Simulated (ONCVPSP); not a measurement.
**Ho: generating and testing an ONCV potential**

Task: generate the file, and judge it by its errors in other configurations, its logarithmic derivatives, its ghosts and its cutoff.

The numbers are computed with ONCVPSP 4.0.1.1 (patched build) (LDA (Perdew-Wang 92), scalar-relativistic, spin-unpolarised reference atom).

15 further runs of the same task are left out: 3 that didn't finish, 12 set aside as unsound or not needed.

## Step 1: The design

Typed settings, in words:

```
element                 : holmium (Ho, Z = 67)
type                    : optimised norm-conserving Vanderbilt (ONCV)
frozen core             : [Kr] 4d10
valence charge          : 21
reference configuration : 4f11 5s2 5p6 6s1 (charge +1)
partial waves           : 5s+6s: rc 2.10 bohr, ncon 4, nbas 7, qcut 5.8 1/bohr, 2 projectors; 5p: rc 1.40 bohr, ncon 4, nbas 7, qcut 7 1/bohr, 1 projector; d scattering state at 0.11 Ha: rc 2.05 bohr, ncon 5, nbas 9, qcut 4 1/bohr, 2 projectors, debl 3.9 Ha; 4f: rc 0.70 bohr, ncon 4, nbas 8, qcut 24.9 1/bohr, 2 projectors, debl 1.6 Ha
local potential         : polynomial inside 0.70 bohr (lpopt 4, dvloc0 0 Ha)
core correction         : not asked for
```

The nodes and maxima of the atom's own shells, from an earlier all-electron run, set the scale for the radii.

All-electron outer shells of the reference configuration (LDA (PZ), scalar-relativistic, ld1.x):

```
shell  level (eV)  outermost node (bohr)  outermost maximum (bohr)
   5s      -57.19                   0.62                      1.13
   5p      -32.64                   0.66                      1.29
   4f       -9.95                      –                      0.52
   6s       -9.23                   1.54                      3.14
   5d       -7.04                   0.75                      2.00
   6p       -5.60                   1.86                      4.09
```

## Step 2: Generation

The input, Ho.dat:

```
# ATOM AND REFERENCE CONFIGURATION
# atsym  z   nc   nv     iexc    psfile
  Ho 67.00    9    4  -001012      upf
#
#   n    l    f
    1    0    2.00
    2    0    2.00
    2    1    6.00
    3    0    2.00
    3    1    6.00
    3    2   10.00
    4    0    2.00
    4    1    6.00
    4    2   10.00
    4    3   11.00
    5    0    2.00
    5    1    6.00
    6    0    1.00
#
# PSEUDOPOTENTIAL AND OPTIMIZATION
# lmax
    3
#
#   l,   rc,      ep,       ncon, nbas, qcut
    0    2.10    0.00    4    7    5.80
    1    1.40    0.00    4    7    7.00
    2    2.05    0.11    5    9    4.00
    3    0.70    0.00    4    8   24.90
#
# LOCAL POTENTIAL
# lloc, lpopt,  rc(5),   dvloc0
    4    4    0.70    0.00
#
# VANDERBILT-KLEINMAN-BYLANDER PROJECTORs
# l, nproj, debl
    0    2    1.30
    1    1    3.20
    2    2    3.90
    3    2    1.60
#
# MODEL CORE CHARGE
# icmod, fcfact, rcfact
    0    0.00    0.00
#
# LOG DERIVATIVE ANALYSIS
# epsh1, epsh2, depsh
   -4.00    5.00    0.02
#
# OUTPUT GRID
# rlmax, drl
    6.00    0.01
#
# TEST CONFIGURATIONS
# ncnf
    4
# nvcnf
#   n    l    f
    4
    4    3   11.00
    5    0    2.00
    5    1    6.00
    6    0    2.00
#
    4
    4    3   11.00
    5    0    2.00
    5    1    6.00
    6    0    0.00
#
    4
    4    3   10.00
    5    0    2.00
    5    1    6.00
    6    0    0.00
#
    5
    4    3   11.00
    5    0    2.00
    5    1    6.00
    6    0    1.00
    6    1    1.00
#
```

Run with:

```console
oncvpsp.x < Ho.dat > Ho.out
```

Output in Ho.out (without the consistency checks and plot data):

```text
ONCVPSP  (Optimized Norm-Conservinng Vanderbilt PSeudopotential)
scalar-relativistic version 4.0.1.1, modified

#   n    l    f        energy (Ha)
    1    0    2.00    -2.0380083E+03
    2    0    2.00    -3.4113057E+02
    2    1    6.00    -3.0235692E+02
    3    0    2.00    -7.6355891E+01
    3    1    6.00    -6.4508636E+01
    3    2   10.00    -4.9449195E+01
    4    0    2.00    -1.5254160E+01
    4    1    6.00    -1.1353587E+01
    4    2   10.00    -6.0851994E+00
    4    3   11.00    -3.6571770E-01
    5    0    2.00    -2.1018573E+00
    5    1    6.00    -1.1996055E+00
    6    0    1.00    -3.3890062E-01

Reference configufation results
  iterations    32
  all-electron total energy (Ha)   -1.26080304D+04

Begin loop to  construct optimized pseudo wave functions
and semi-local pseudopoentials for all angular momenta

Calculating optimized projector #   1

 for l=   0

    Fraction of norm inside rc  0.955919
    Optimizing pswf for qcut=   5.81 a_B^-1,  ecut=  16.87 Ha
    Residual kinetic energy error=  3.22D-06 Ha

    Energy error per electron        Cutoff
         Ha          eV             Ha
         0.01000     0.27211        8.19
         0.00100     0.02721       11.55
         0.00010     0.00272       13.92
         0.00001     0.00027       16.24

Calculating optimized projector #   2

 for l=   0

    Fraction of norm inside rc  0.074999
    Optimizing pswf for qcut=   5.81 a_B^-1,  ecut=  16.87 Ha
    Residual kinetic energy error=  6.17D-06 Ha

    Energy error per electron        Cutoff
         Ha          eV             Ha
         0.01000     0.27211        5.29
         0.00100     0.02721       10.86
         0.00010     0.00272       13.90
         0.00001     0.00027       16.68

Calculating optimized projector #   1

 for l=   1

    Fraction of norm inside rc  0.456787
    Optimizing pswf for qcut=   6.99 a_B^-1,  ecut=  24.43 Ha
    Residual kinetic energy error=  4.04D-04 Ha

    Energy error per electron        Cutoff
         Ha          eV             Ha
         0.01000     0.27211       16.52
         0.00100     0.02721       22.22
         0.00010     0.00272       42.57
         0.00001     0.00027       71.88

WARNING wellstate: moderately localized bound state found for n= 5 l=  2
WARNING scattering state with energy  0.05000000
WARNING will be used for the first projector

   Wellstate for l =  2  n =  6
     eigenvalue =   0.0500
     asymptotic potential =   0.5500
     half-point radius =  8.7805

   Wellstate for l =  2  n =  8
     eigenvalue =   3.9500
     asymptotic potential =   4.4500
     half-point radius =  3.7883

Calculating optimized projector #   1

 for l=   2

    Fraction of norm inside rc  0.128182
    Optimizing pswf for qcut=   3.99 a_B^-1,  ecut=   7.97 Ha
    Residual kinetic energy error=  1.34D-03 Ha

    Energy error per electron        Cutoff
         Ha          eV             Ha
         0.01000     0.27211        5.62
         0.00100     0.02721        8.39
         0.00010     0.00272       18.79
         0.00001     0.00027       59.24

Calculating optimized projector #   2

 for l=   2

    Fraction of norm inside rc  0.109979
    Optimizing pswf for qcut=   3.99 a_B^-1,  ecut=   7.97 Ha
    Residual kinetic energy error=  6.58D-02 Ha

    Energy error per electron        Cutoff
         Ha          eV             Ha
         0.01000     0.27211        9.44
         0.00100     0.02721       12.00
         0.00010     0.00272       24.15
         0.00001     0.00027       45.85

   Wellstate for l =  3  n =  5
     eigenvalue =   1.2343
     asymptotic potential =   1.7343
     half-point radius =  2.6890

Calculating optimized projector #   1

 for l=   3

    Fraction of norm inside rc  0.484543
    Optimizing pswf for qcut=  24.87 a_B^-1,  ecut= 309.37 Ha
    Residual kinetic energy error=  1.73D-05 Ha

    Energy error per electron        Cutoff
         Ha          eV             Ha
         0.01000     0.27211      216.14
         0.00100     0.02721      250.68
         0.00010     0.00272      278.18
         0.00001     0.00027      719.48

Calculating optimized projector #   2

 for l=   3

    Fraction of norm inside rc  0.053720
    Optimizing pswf for qcut=  24.87 a_B^-1,  ecut= 309.37 Ha
    Residual kinetic energy error=  6.49D-07 Ha

    Energy error per electron        Cutoff
         Ha          eV             Ha
         0.01000     0.27211      182.32
         0.00100     0.02721      226.13
         0.00010     0.00272      259.46
         0.00001     0.00027      284.37

Construct Vanderbilt / Kleinmman-Bylander projectors

B matrix Hermiticity error, ll=   0
   1   2    1.7050E-04

  Orthonormal projector coefficients  2.0488E+01  1.2543E+00

B matrix Hermiticity error, ll=   2
   1   2   -1.2765E-04

  Orthonormal projector coefficients  1.1432E+01  1.1269E+00

B matrix Hermiticity error, ll=   3
   1   2    3.9068E-04

  Orthonormal projector coefficients -5.3033E+01 -1.2335E+01

Pseudoatom total energy -168.391326

Diagnostic tests using Vanderbilt-Kleinman-Bylander pseudopotentials
  1 or more projectors used as specified by nproj input data

   l    rcore       rmatch      e in        delta e   norm test  slope test

   0   2.1060019   2.1699446  -2.1018573   0.0000014   1.0001551   1.0001476
   0   2.1060019   2.1699446  -0.3389006   0.0000019   1.0000266   1.0000221

   1   1.4021551   1.4447276  -1.1996055  -0.0000097   1.0000003   1.0000372

   2   2.0562070   2.1186379   0.0500000   0.0000025   1.0000666   1.0000666
   2   2.0562070   2.1186379   3.9500000   0.0001037   1.0002784   1.0002784

   3   0.7005357   0.7218055  -0.3657177   0.0004161   1.0004346   1.0001226
   3   0.7005357   0.7218055   1.2342823   0.0000579   1.0008418   1.0008418

 Testing for bound ghosts
   n   l    E NL Schr. Eq   E Basis Diag.   E Cutoff

       0                      -10.447340     42.96  WARNING - GHOST(-)
   1   0       -2.101856       -2.101775     42.96
   2   0       -0.338899       -0.316093     42.96

       1                       -5.277390     78.04  WARNING - GHOST(-)
   2   1       -1.199615       -1.197160     78.04

   3   2       -0.258658       -0.248070    104.92

   4   3       -0.365302       -0.294170    790.42

 Testing for highly-localized positive-energy ghosts
       l    <radius>/rc     E Basis Diag.   E Cutoff

       2        0.717041        8.355972    104.92  WARNING - GHOST(+)

Test configuration 0

   n   l     f        eae           eps        diff
   1   0  2.0000-2038.00829892
   2   0  2.0000 -341.13057042
   2   1  6.0000 -302.35691782
   3   0  2.0000  -76.35589093
   3   1  6.0000  -64.50863609
   3   2 10.0000  -49.44919471
   4   0  2.0000  -15.25415968
   4   1  6.0000  -11.35358723
   4   2 10.0000   -6.08519938
   4   3 11.0000   -0.36571770   -0.36530161    4.16D-04
   5   0  2.0000   -2.10185733   -2.10185595    1.39D-06
   5   1  6.0000   -1.19960547   -1.19961517   -9.70D-06
   6   0  1.0000   -0.33890062   -0.33889875    1.87D-06

    Total energies and differences
      AE_ref= -1.26080304D+04  AE_tst= -1.26080304D+04  dif=  0.00D+00
      PS_ref= -1.68391326D+02  PS_tst= -1.68391326D+02  dif=  7.67D-13
      PSP excitation error= -7.67D-13

Test configuration 1

   n   l     f        eae           eps        diff
   1   0  2.0000-2037.76526043
   2   0  2.0000 -340.88858056
   2   1  6.0000 -302.11479225
   3   0  2.0000  -76.11526469
   3   1  6.0000  -64.26798218
   3   2 10.0000  -49.20841192
   4   0  2.0000  -15.01294586
   4   1  6.0000  -11.11216368
   4   2 10.0000   -5.84347317
   4   3 11.0000   -0.12351623   -0.12292662    5.90D-04
   5   0  2.0000   -1.85706143   -1.85737210   -3.11D-04
   5   1  6.0000   -0.95563991   -0.95563245    7.46D-06
   6   0  2.0000   -0.14481748   -0.14483300   -1.55D-05

    Total energies and differences
      AE_ref= -1.26080304D+04  AE_tst= -1.26082707D+04  dif= -2.40D-01
      PS_ref= -1.68391326D+02  PS_tst= -1.68631178D+02  dif= -2.40D-01
      PSP excitation error= -5.12D-04

Test configuration 2

   n   l     f        eae           eps        diff
   1   0  2.0000-2038.29116349
   2   0  2.0000 -341.41148202
   2   1  6.0000 -302.63803572
   3   0  2.0000  -76.63455225
   3   1  6.0000  -64.78733879
   3   2 10.0000  -49.72810476
   4   0  2.0000  -15.53372133
   4   1  6.0000  -11.63347118
   4   2 10.0000   -6.36553896
   4   3 11.0000   -0.64649178   -0.64649416   -2.38D-06
   5   0  2.0000   -2.38627640   -2.38580294    4.73D-04
   5   1  6.0000   -1.48183516   -1.48181282    2.23D-05

    Total energies and differences
      AE_ref= -1.26080304D+04  AE_tst= -1.26075887D+04  dif=  4.42D-01
      PS_ref= -1.68391326D+02  PS_tst= -1.67949611D+02  dif=  4.42D-01
      PSP excitation error= -3.19D-05

Test configuration 3

   n   l     f        eae           eps        diff
   1   0  2.0000-2038.96491288
   2   0  2.0000 -342.10500270
   2   1  6.0000 -303.32882710
   3   0  2.0000  -77.35349135
   3   1  6.0000  -65.50572698
   3   2 10.0000  -50.44413982
   4   0  2.0000  -16.24024314
   4   1  6.0000  -12.33499000
   4   2 10.0000   -7.05892608
   4   3 10.0000   -1.30233375   -1.31043122   -8.10D-03
   5   0  2.0000   -2.95547948   -2.96579864   -1.03D-02
   5   1  6.0000   -2.01255840   -2.00875231    3.81D-03

    Total energies and differences
      AE_ref= -1.26080304D+04  AE_tst= -1.26066223D+04  dif=  1.41D+00
      PS_ref= -1.68391326D+02  PS_tst= -1.66981305D+02  dif=  1.41D+00
      PSP excitation error= -2.01D-03

Test configuration 4

psatom: WARNING lschvkbb convergence error n,l,iter=   3   1   2
ea(ii),et,emin,emax -2.055545E-01 -2.261099E-01 -2.261099E-01 -2.261099E-01
run_config: WARNING for fully non-local PS atom, stg. 2
 WARNING no output for configuration 5
```

It took 7.5 s on 1 thread of Neoverse-N1, shared host.

The projector energies used in the d channel were 0.050, 3.950 Ha; the program set a typed value aside.

All-electron and pseudo partial waves u(r) = r·R(r), from the program's wave files:

| r (bohr) | 4f AE | 4f PS | 5p AE | 5p PS |
| --- | --- | --- | --- | --- |
| 0.105 | 0.1086 | 0.0311 | 0.1058 | 0.0048 |
| 0.210 | 0.4936 | 0.3236 | 0.2279 | 0.0219 |
| 0.315 | 0.8558 | 0.8311 | -0.2377 | 0.0581 |
| 0.420 | 1.0508 | 1.1151 | -0.4678 | 0.1194 |
| 0.525 | 1.1008 | 1.1254 | -0.3647 | 0.2083 |
| 0.630 | 1.0659 | 1.0664 | -0.0908 | 0.3224 |
| 0.735 | 0.9907 | 0.9903 | 0.2161 | 0.4550 |
| 0.840 | 0.9009 | 0.9005 | 0.4838 | 0.5944 |
| 0.945 | 0.8097 | 0.8093 | 0.6862 | 0.7251 |
| 1.050 | 0.7233 | 0.7231 | 0.8216 | 0.8308 |
| 1.155 | 0.6445 | 0.6442 | 0.8989 | 0.9000 |
| 1.260 | 0.5738 | 0.5736 | 0.9300 | 0.9300 |
| 1.365 | 0.5112 | 0.5111 | 0.9265 | 0.9265 |
| 1.470 | 0.4560 | 0.4559 | 0.8985 | 0.8985 |
| 1.575 | 0.4075 | 0.4074 | 0.8542 | 0.8542 |
| 1.680 | 0.3648 | 0.3648 | 0.7998 | 0.7998 |
| 1.785 | 0.3273 | 0.3273 | 0.7400 | 0.7400 |
| 1.890 | 0.2942 | 0.2942 | 0.6781 | 0.6781 |
| 1.995 | 0.2651 | 0.2651 | 0.6167 | 0.6167 |
| 2.100 | 0.2392 | 0.2393 | 0.5573 | 0.5573 |
| 2.205 | 0.2163 | 0.2164 | 0.5009 | 0.5009 |
| 2.310 | 0.1960 | 0.1960 | 0.4482 | 0.4482 |
| 2.415 | 0.1778 | 0.1778 | 0.3996 | 0.3996 |
| 2.520 | 0.1616 | 0.1616 | 0.3550 | 0.3550 |
| 2.625 | 0.1471 | 0.1471 | 0.3146 | 0.3146 |
| 2.730 | 0.1340 | 0.1341 | 0.2781 | 0.2781 |

## Step 3: Transferability, from the output's test configurations


Energies count from the reference configuration 4f11 5s2 5p6 6s1; the error is all-electron less pseudo.

```tsv
valence configuration	charge	ΔE all-electron (eV)	error AE − PS (meV)
4f11 5s2 5p6 6s0	+2	12.019	-0.9
4f10 5s2 5p6 6s0	+3	38.314	-55
```

## Step 4: Logarithmic derivatives

Taken from the files of the generation run. The phase is arctan(r·R′/R) of the radial function R, unwrapped, with energies in Ha. A pole is an energy at which the radial function vanishes at the test radius. The pseudo phase is shifted by a multiple of π to meet the all-electron one at the reference energy. Levels narrower than the energy grid can be missing from the poles. The last column is the largest difference on the grid between −0.5 and +0.5 Ha.

| channel | radius (bohr) | reference (Ha) | poles AE | poles PS | window around the reference with phases within 0.05 rad (Ha) | largest difference near zero (rad) |
| --- | --- | --- | --- | --- | --- | --- |
| s | 2.13 | -0.34 | -1.86, 3.79 | -1.86, 3.67 | the whole range | 0.001 |
| p | 1.42 | -1.20 | 2.48 | 2.40 | the whole range | 0.000 |
| d | 2.08 | 0.05 | 1.11 | 1.11 | the whole range | 0.001 |
| f | 0.71 | -0.37 | none | none | the whole range | 0.000 |

Phases (rad) along the scan:

| E (Ha) | s AE | s PS | d AE | d PS |
| --- | --- | --- | --- | --- |
| -3.98 | 1.304 | 1.304 | 1.348 | 1.347 |
| -3.50 | 1.253 | 1.253 | 1.326 | 1.325 |
| -3.02 | 1.145 | 1.145 | 1.297 | 1.296 |
| -2.54 | 0.637 | 0.637 | 1.255 | 1.255 |
| -2.06 | -1.401 | -1.401 | 1.192 | 1.191 |
| -1.58 | -1.694 | -1.694 | 1.078 | 1.077 |
| -1.10 | -1.826 | -1.826 | 0.819 | 0.818 |
| -0.62 | -1.973 | -1.973 | 0.024 | 0.023 |
| -0.14 | -2.248 | -2.248 | -0.995 | -0.995 |
| 0.34 | -2.970 | -2.971 | -1.355 | -1.355 |
| 0.82 | -3.930 | -3.932 | -1.509 | -1.509 |
| 1.30 | -4.321 | -4.323 | -1.606 | -1.606 |
| 1.78 | -4.484 | -4.486 | -1.692 | -1.692 |
| 2.26 | -4.572 | -4.575 | -1.797 | -1.798 |
| 2.74 | -4.629 | -4.633 | -1.983 | -1.985 |
| 3.22 | -4.671 | -4.677 | -2.519 | -2.522 |
| 3.70 | -4.706 | -4.715 | -3.778 | -3.778 |
| 4.18 | -4.738 | -4.752 | -4.298 | -4.299 |
| 4.66 | -4.770 | -4.795 | -4.471 | -4.472 |

## Step 5: Plane-wave cutoff and ghosts

Read off the output, the cutoffs (Ha) at which the residual kinetic energy of the hardest occupied pseudo-wave falls to 1 and 0.1 mHa per electron: 251 Ha and 278 Ha.

The program's own ghost test: GHOST(-) flagged for s at -284.3 eV, p at -143.6 eV; GHOST(+) flagged for d at 227.4 eV.

Cutoff (Ha) at which the first wave of each channel reaches a given error (Ha per electron):

| error | s | p | d | f |
| --- | --- | --- | --- | --- |
| 1.0e-02 | 8.2 | 16.5 | 5.6 | 216.1 |
| 3.2e-03 | 10.1 | 19.6 | 6.9 | 234.3 |
| 1.0e-03 | 11.6 | 22.2 | 8.4 | 250.7 |
| 3.2e-04 | 12.9 | 25.9 | 10.0 | 265.0 |
| 1.0e-04 | 13.9 | 42.6 | 18.8 | 278.2 |
| 3.2e-05 | 14.9 | 64.8 | 40.0 | 294.8 |
| 1.0e-05 | 16.2 | 71.9 | 59.2 | 719.5 |

## Step 6: What came out

```
                                                quantity                             value
  cutoffs for 1 and 0.1 mHa per electron, occupied waves                 251 Ha and 278 Ha
                                            bound ghosts  s at -284.29 eV, p at -143.61 eV
                                          GHOST(+) flags                       d at 227 eV
                       largest miss of a reference level                       11 meV (4f)
                            largest test error (AE − PS)     -55 meV, for 4f10 5s2 5p6 6s0
largest phase difference near zero energy, channels read                         0.001 rad
                 projector energies reset by the program                d: 0.050, 3.950 Ha
```

It has a bound ghost (s, p), a state that the atom doesn't have, and that rules the file out. By total energies transferability is fair: the largest error is 55 meV on 38.3 eV, for 4f10 5s2 5p6 6s0. By its cutoff, 251 Ha for the looser tolerance, it is very hard. At the looser tolerance the 4f wave is the slowest; 5p needs 22 Ha. Near zero energy the phases of the channels with partial waves agree within 0.001 rad. The program also flags highly localised states, GHOST(+) (d). All of this concerns the isolated atom, not yet a solid.
